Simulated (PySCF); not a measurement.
# C3H10Ge (SMILES C[CH2][GeH2][CH3]): levels of theory compared

Wanted: a comparison of 5 runs (HF/STO-3G, HF/3-21G, CAM-B3LYP/6-31G*, CAM-B3LYP/pcseg-1, PBE0/def2-SVP) of C3H10Ge. The job is set up through a Python script.

The results are computed with PySCF 2.14.0.

## Step 1: The system as given

C3H10Ge: 14 atoms, total charge 0, spin state singlet. As SMILES, `C[CH2][GeH2][CH3]`. The shape is that of a PBE0-D4/def2-TZVP optimisation. This is one conformer, not always the lowest.

Bond lengths: C1–C2 1.523 Å, C2–Ge3 1.963 Å, Ge3–C4 1.956 Å, C1–H5 1.093 Å, C1–H6 1.094 Å, C1–H7 1.093 Å, C2–H8 1.094 Å, C2–H9 1.094 Å, Ge3–H10 1.545 Å, Ge3–H11 1.544 Å, C4–H12 1.091 Å, C4–H13 1.091 Å, C4–H14 1.091 Å. Some angles: C1–C2–Ge3 113.2°, C2–Ge3–C4 110.8°, C1–C2–H8 110.7°, C1–C2–H9 110.6°, Ge3–C2–H8 107.7°, Ge3–C2–H9 107.8°, C2–C1–H5 111.7°, C2–C1–H6 111.6°, C2–C1–H7 111.4°, C2–Ge3–H10 109.1°.

## Step 2: Energy and gradient at HF/STO-3G (run 1)

Contents of input.py:

```python
from pyscf import gto

mol = gto.Mole()
mol.atom = '''
C     -0.804700     1.069400     1.273300
C     -0.602700    -0.424200     1.057900
Ge     0.856500    -0.836300    -0.188200
C      0.504900    -0.061400    -1.949500
H     -1.051300     1.582300     0.339900
H     -1.618500     1.268300     1.976400
H      0.096500     1.540700     1.674800
H     -1.514600    -0.885900     0.667400
H     -0.384300    -0.924100     2.005700
H      2.176800    -0.259100     0.370200
H      1.019600    -2.366100    -0.319400
H      0.423900     1.024500    -1.881100
H     -0.427900    -0.455000    -2.357000
H      1.312900    -0.302300    -2.641600
'''
mol.charge = 0
mol.max_memory = 1860
mol.basis = 'sto-3g'
mol.verbose = 3
mol.spin = 0
mol.build()

calc0 = mol.RHF()
calc0.conv_tol = 1e-10
calc0.kernel()
if not calc0.converged:
    calc0 = calc0.newton().run(calc0.mo_coeff, calc0.mo_occ)

e_final = calc0.e_tot
print('Final energy', e_final)
grad = calc0.nuc_grad_method().kernel()
calc0.analyze()
```

Command:

```
$ OMP_NUM_THREADS=1 python input.py
```

The program printed:

```text
converged SCF energy = -2169.83301377879
[... 10 lines left out ...]
MO #1   energy= -400.544106261891  occ= 2
[... 5 lines left out ...]
MO #7   energy= -11.0013554657118  occ= 2
[... 5 lines left out ...]
MO #13  energy= -0.975344884985759 occ= 2
[... 5 lines left out ...]
MO #19  energy= -0.650087315024648 occ= 2
[... 5 lines left out ...]
MO #25  energy= -0.505545852863578 occ= 2
[... 5 lines left out ...]
MO #31  energy= 0.481385584888712  occ= 0
[... 5 lines left out ...]
MO #37  energy= 0.719121652539379  occ= 0
[... 5 lines left out ...]
MO #43  energy= 0.797537158221845  occ= 0
[... 15 lines left out ...]
Dipole moment(X, Y, Z, Debye): -0.06843, -0.06689, -0.02479
```

Run time: 3.3 s. Hardware: 1 thread of Intel Xeon Platinum 8488C (Sapphire Rapids), shared host; peak memory 0.12 GiB.

## Step 3: Energy and gradient at HF/3-21G (run 2)

Contents of run.py:

```python
# C[CH2][GeH2][CH3]
import pyscf.grad
from pyscf import gto

system = gto.M(
    atom='''
C     -1.520663     2.020873     2.406188
C     -1.138938    -0.801622     1.999141
Ge     1.618550    -1.580378    -0.355646
C      0.954123    -0.116029    -3.684021
H     -1.986669     2.990114     0.642318
H     -3.058522     2.396740     3.734855
H      0.182359     2.911501     3.164913
H     -2.862179    -1.674108     1.261203
H     -0.726222    -1.746296     3.790224
H      4.113556    -0.489628     0.699577
H      1.926765    -4.471281    -0.603579
H      0.801055     1.936024    -3.554764
H     -0.808614    -0.859825    -4.454084
H      2.481021    -0.571264    -4.991901
''',
    verbose=3,
    unit='bohr',
    spin=0,
    basis='3-21g',
    max_memory=1860,
)

myscf = system.RHF()
myscf.conv_tol = 1e-10
myscf.kernel()
if not myscf.converged:
    myscf = myscf.newton().run(myscf.mo_coeff, myscf.mo_occ)

e_final = myscf.e_tot
print(f'total energy: {e_final:.8f} hartree')
grad = myscf.Gradients().kernel()
dip = myscf.dip_moment()
pop, q = myscf.mulliken_pop()
```

Command:

```
$ OMP_NUM_THREADS=1 python run.py
```

The program printed:

```text
converged SCF energy = -2184.12089431665
total energy: -2184.12089432 hartree
[... 8 lines left out ...]
Dipole moment(X, Y, Z, Debye): -0.57637,  0.31021, -0.09359
[... 84 lines left out ...]
charge of   13H =      0.21636
```

Run time: 3.6 s. Hardware: 1 thread of Intel Xeon Platinum 8488C (Sapphire Rapids), shared host; peak memory 0.14 GiB.

## Step 4: Energy and gradient at CAM-B3LYP/6-31G(d) (spherical functions) (run 3)

Contents of input.py:

```python
from pyscf import gto, dft

mol = gto.Mole()
mol.atom = [
    ('C', (-0.804700, 1.069400, 1.273300)),
    ('C', (-0.602700, -0.424200, 1.057900)),
    ('Ge', (0.856500, -0.836300, -0.188200)),
    ('C', (0.504900, -0.061400, -1.949500)),
    ('H', (-1.051300, 1.582300, 0.339900)),
    ('H', (-1.618500, 1.268300, 1.976400)),
    ('H', (0.096500, 1.540700, 1.674800)),
    ('H', (-1.514600, -0.885900, 0.667400)),
    ('H', (-0.384300, -0.924100, 2.005700)),
    ('H', (2.176800, -0.259100, 0.370200)),
    ('H', (1.019600, -2.366100, -0.319400)),
    ('H', (0.423900, 1.024500, -1.881100)),
    ('H', (-0.427900, -0.455000, -2.357000)),
    ('H', (1.312900, -0.302300, -2.641600)),
]
mol.basis = '6-31g*'
mol.verbose = 3
mol.max_memory = 1860
mol.build()

ks = dft.RKS(mol)
ks.xc = 'cam-b3lyp'
ks.grids.level = 5
ks.conv_tol = 1e-10
ks.kernel()
if not ks.converged:
    ks = ks.newton().run(ks.mo_coeff, ks.mo_occ)

etot = ks.e_tot
print(f'total energy: {etot:.8f} hartree')
grad = ks.nuc_grad_method().kernel()
ks.analyze()
```

Command:

```
$ OMP_NUM_THREADS=1 python input.py
```

The program printed:

```text
converged SCF energy = -2197.08981104154
[... 15 lines left out ...]
MO #6   energy= -10.2406929524377  occ= 2
[... 10 lines left out ...]
MO #17  energy= -1.26086637389491  occ= 2
[... 10 lines left out ...]
MO #28  energy= -0.372065515302432 occ= 2
[... 10 lines left out ...]
MO #39  energy= 0.216291156591522  occ= 0
[... 10 lines left out ...]
MO #50  energy= 0.58122947894624   occ= 0
[... 10 lines left out ...]
MO #61  energy= 0.924232768237026  occ= 0
[... 10 lines left out ...]
MO #72  energy= 1.26900765435928   occ= 0
[... 10 lines left out ...]
MO #83  energy= 2.28356202983213   occ= 0
[... 10 lines left out ...]
MO #94  energy= 3.60086569046261   occ= 0
[... 15 lines left out ...]
Dipole moment(X, Y, Z, Debye): -0.63750,  0.35185, -0.11757
```

It took 76 s on 1 thread of Intel Xeon Platinum 8488C (Sapphire Rapids), shared host; peak memory 0.93 GiB.

Run 4 isn't shown in full; the table further down has it.

## Step 5: Energy and forces at PBE0/def2-SVP (run 5)

Contents of job.py:

```python
# C[CH2][GeH2][CH3]
from pyscf import gto, dft

mol = gto.M(
    atom='''
C   -0.804700   1.069400   1.273300
C   -0.602700  -0.424200   1.057900
Ge   0.856500  -0.836300  -0.188200
C    0.504900  -0.061400  -1.949500
H   -1.051300   1.582300   0.339900
H   -1.618500   1.268300   1.976400
H    0.096500   1.540700   1.674800
H   -1.514600  -0.885900   0.667400
H   -0.384300  -0.924100   2.005700
H    2.176800  -0.259100   0.370200
H    1.019600  -2.366100  -0.319400
H    0.423900   1.024500  -1.881100
H   -0.427900  -0.455000  -2.357000
H    1.312900  -0.302300  -2.641600
''',
    max_memory=1860,
    basis='def2-svp',
    verbose=4,
)

mf = dft.RKS(mol)
mf.xc = 'pbe0'
mf.grids.level = 5
mf.conv_tol = 1e-10
mf.kernel()
if not mf.converged:
    mf = mf.newton().run(mf.mo_coeff, mf.mo_occ)

etot = mf.e_tot
print('E = %.10f Eh' % etot)
grad = mf.nuc_grad_method().kernel()
mf.analyze()
```

Command:

```
$ OMP_NUM_THREADS=1 python job.py
```

The program printed:

```text
PySCF version 2.14.0

[... 97 lines left out ...]
Nuclear Repulsion Energy =             286.283695257297836
[... 17 lines left out ...]
MO #12  energy= -4.416839802182    occ= 2
[... 15 lines left out ...]
MO #28  energy= -0.323465355183439 occ= 2
[... 15 lines left out ...]
MO #44  energy= 0.299778417761246  occ= 0
[... 15 lines left out ...]
MO #60  energy= 0.672393705267749  occ= 0
[... 15 lines left out ...]
MO #76  energy= 1.19842041638461   occ= 0
[... 15 lines left out ...]
MO #92  energy= 1.81553071007637   occ= 0
[... 15 lines left out ...]
MO #108 energy= 2.45780639077097   occ= 0
[... 15 lines left out ...]
MO #124 energy= 3.06368359643428   occ= 0
[... 141 lines left out ...]
Dipole moment(X, Y, Z, Debye): -0.65293,  0.38588, -0.11142
```

Wall time 49 s (1 thread of Intel Xeon Platinum 8488C (Sapphire Rapids), shared host); peak memory 1.3 GiB.

## Step 6: All runs side by side

```csv
run,level,integration grid,energy (Eh),dipole moment (D),HOMO energy (eV),LUMO energy (eV),wall time
1,HF/STO-3G,–,-2169.833014,0.10,-9.45,13.10,3.3 s
2,HF/3-21G,–,-2184.120894,0.66,-10.84,5.16,3.6 s
3,CAM-B3LYP/6-31G* (spherical functions),5,-2197.089811,0.74,-9.16,2.55,76 s
4,CAM-B3LYP/pcseg-1,5,-2197.128844,0.69,-9.40,2.08,1.8 min
5,PBE0/def2-SVP,5,-2196.580482,0.77,-8.00,1.51,49 s
```

## Step 7: Summary of results

```
                       quantity           value
            run 5: total energy  -2196.58048 Eh
           run 5: dipole moment          0.77 D
             run 5: HOMO energy        -8.00 eV
             run 5: LUMO energy         1.51 eV
           run 5: HOMO–LUMO gap         9.51 eV
run 5: largest force on an atom      0.335 eV/Å
```

What this shows: The dipole moment (its size) runs from 0.10 D (HF/STO-3G) to 0.77 D (PBE0/def2-SVP). The two ends differ in method and basis. The HOMO–LUMO gap runs from 9.51 eV (PBE0/def2-SVP) to 22.55 eV (HF/STO-3G). Totals of different functionals can't be ranked against each other. In run 1 the basis is minimal, so the values are rough. All runs together took 4 min, the longest 1.8 min.
